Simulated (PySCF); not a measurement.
# HSe (SMILES [SeH]) at U-r2SCAN/cc-pVTZ

Aim: the energy change on altering one bond length of HSe at U-r2SCAN/cc-pVTZ, from 2 runs. The job is set up through a Python script.

The results are computed with PySCF 2.14.0.

11 further runs of the same task are left out: 1 that didn't finish, 10 set aside as unsound or not needed. Runs told in other sessions of the task aren't counted.

**1. The structure to begin with**

HSe has 2 atoms, charge 0, and is taken as a doublet. As SMILES, `[SeH]`. Geometry: relaxed at PBE0-D4/def2-TZVP.

Bond lengths: Se1–H2 1.471 Å.

**2. The energy at U-r2SCAN/cc-pVTZ**

run.py

```python
# [SeH]
from pyscf import gto, dft

mol = gto.Mole()
mol.atom = [
    ('Se', (-0.624700, 0.225700, -0.315900)),
    ('H', (0.624700, -0.225700, 0.315900)),
]
mol.verbose = 4
mol.spin = 1
mol.basis = 'cc-pvtz'
mol.max_memory = 1860
mol.build()

mf = dft.UKS(mol, xc='r2scan')
mf.conv_tol = 1e-10
mf.grids.level = 5
mf.kernel()
if not mf.converged:
    mf = mf.newton().run(mf.mo_coeff, mf.mo_occ)

energy = mf.e_tot
print(f'total energy: {energy:.8f} hartree')
```

The run is started by

```sh
$ OMP_NUM_THREADS=1 python run.py
```

Log:

```text
PySCF version 2.14.0

[INPUT] num. atoms = 2
[INPUT] num. electrons = 35
[INPUT] charge = 0
[INPUT] spin (= nelec alpha-beta = 2S) = 1
[INPUT] symmetry False subgroup None
[INPUT] Mole.unit = angstrom
[INPUT] Symbol           X                Y                Z      unit          X                Y                Z       unit  Magmom
[INPUT]  1 Se    -0.624700000000   0.225700000000  -0.315900000000 AA   -1.180511910016   0.426511186314  -0.596964482750 Bohr   0.0
[INPUT]  2 H      0.624700000000  -0.225700000000   0.315900000000 AA    1.180511910016  -0.426511186314   0.596964482750 Bohr   0.0

nuclear repulsion = 12.2308908036125
number of shells = 16
number of NR pGTOs = 127
number of NR cGTOs = 57
basis = cc-pvtz
ecp = {}

[... 36 lines left out ...]
WARN: beta  nocc = 17  HOMO -0.262206813985676 >= LUMO -0.262206805888327
[... 1 line left out ...]
WARN: HOMO -0.262206805888324 >= LUMO -0.262206805888327
[... 42 lines left out ...]
converged SCF energy = -2402.14538948477  <S^2> = 0.7552248  2S+1 = 2.005218
total energy: -2402.14538948 hartree
```

Run time: 10 s. Hardware: 1 thread of Arm Neoverse V1, shared host; peak memory 0.32 GiB.

**3. The distorted shape**

mol.xyz

```xyz
2
HSe
Se    -0.812122     0.293414    -0.410676
H      0.624700    -0.225700     0.315900
```

job.py

```python
from pyscf import gto, dft

mol = gto.Mole()
mol.atom = 'mol.xyz'
mol.verbose = 3
mol.spin = 1
mol.basis = 'cc-pvtz'
mol.max_memory = 1860
mol.build()

myscf = dft.UKS(mol)
myscf.xc = 'r2scan'
myscf.grids.level = 5
myscf.conv_tol = 1e-10
myscf.kernel()
if not myscf.converged:
    myscf = myscf.newton().run(myscf.mo_coeff, myscf.mo_occ)

etot = myscf.e_tot
print('E = %.10f Eh' % etot)
```

The run is started by

```sh
$ OMP_NUM_THREADS=1 python job.py
```

Log:

```text
converged SCF energy = -2402.13158838234  <S^2> = 0.75610499  2S+1 = 2.0060957
E = -2402.1315883823 Eh
```

Wall time 10 s (1 thread of Arm Neoverse V1, shared host); peak memory 0.32 GiB.

**4. Summary of results**

At U-r2SCAN/cc-pVTZ:

| quantity | value |
| --- | --- |
| first shape: total energy | -2402.14539 Eh |
| first shape: dipole moment | 0.62 D |
| first shape: HOMO energy (highest over α and β) | -6.09 eV |
| first shape: LUMO energy (lowest over α and β) | -5.17 eV |
| first shape: ⟨S²⟩ | 0.755 |
| distorted shape: total energy | -2402.13159 Eh |
| distorted shape: dipole moment | 0.51 D |
| distorted shape: HOMO energy (highest over α and β) | -6.07 eV |
| distorted shape: LUMO energy (lowest over α and β) | -5.14 eV |
| distorted shape: ⟨S²⟩ | 0.756 |
| energy change with the Se1–H2 bond stretched from 1.471 to 1.692 Å | 0.376 eV |

In words: With the Se1–H2 bond stretched from 1.471 to 1.692 Å the energy rises by 0.38 eV (36.2 kJ/mol). The first shape isn't relaxed at this level, so the change isn't measured from a minimum.
